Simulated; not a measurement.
# SiBr4: the cost of one run

Computed with an electronic-structure code (DFT PBE, scalar-relativistic, plane waves, PAW, unless a step names another level, unless a step's input says otherwise).

**1. The structure to begin with**

The structure is cubic, space group I-43m (No. 217). Conventional cell: a = 8.193 Å, b = 8.193 Å, c = 8.193 Å, α = 90.00°, β = 90.00°, γ = 90.00°. Si (site symmetry -43m) has 4 Br at 2.21 Å as nearest neighbours. Around Br (site symmetry 3m) lie 1 Si at 2.21 Å.

As a file:

```cif
data_structure
_symmetry_space_group_name_H-M 'I-43m'
_symmetry_Int_Tables_number 217
_cell_length_a 8.1934
_cell_length_b 8.1934
_cell_length_c 8.1934
_cell_angle_alpha 90.000
_cell_angle_beta 90.000
_cell_angle_gamma 90.000
_cell_volume 550.03
loop_
_atom_site_label
_atom_site_type_symbol
_atom_site_symmetry_multiplicity
_atom_site_Wyckoff_symbol
_atom_site_fract_x
_atom_site_fract_y
_atom_site_fract_z
_atom_site_occupancy
Si1 Si 2 a 0.00000 0.00000 0.00000 1
Br1 Br 8 c 0.34411 0.34411 0.65589 1
```

It came out lowest among 33 distinct ends of the trial cells. At a tolerance of 0.02 Å it has space group I-43m (No. 217).

**2. Relaxing to 0.001 eV/Å, on the response runs' mesh and smearing**

The input, input.yaml:

```yaml
crystal:
  lattice:
    - [-4.0966875166, 4.0966875166, 4.0966875166]
    - [4.0966875166, -4.0966875166, 4.0966875166]
    - [4.0966875166, 4.0966875166, -4.0966875166]
  atoms:
    - { symbol: Si, position: [0.0, 0.0, 0.0] }
    - { symbol: Br, position: [0.0, 0.0, 0.688210851] }
    - { symbol: Br, position: [0.688210851, 0.0, 0.0] }
    - { symbol: Br, position: [0.0, 0.688210851, 0.0] }
    - { symbol: Br, position: [0.311789149, 0.311789149, 0.311789149] }
basis:
  ecutwfc: 420
kpoints:
  mp_grid: { grid: [4, 4, 4] }
hamiltonian:
  xc: pbe
scf:
  occupations: { method: fixed }
output:
  forces: true
  stress: true
  eigenvalues: true
relax:
  adjacent_minimum: "off"
  f_tol: 0.001
  max_steps: 60
  cell: { stress_tol: 0.01 }
```

Launch:

```bash
dft run input.yaml --threads 3 --pin off --max-ram 7680MiB --backend cpu --events-out ev --progress --plain --runs-dir out
```

What time and memory should one allow on 3 threads of Intel Xeon at 2.70GHz, shared host?

About 21 s, with a peak of 0.51 GiB.
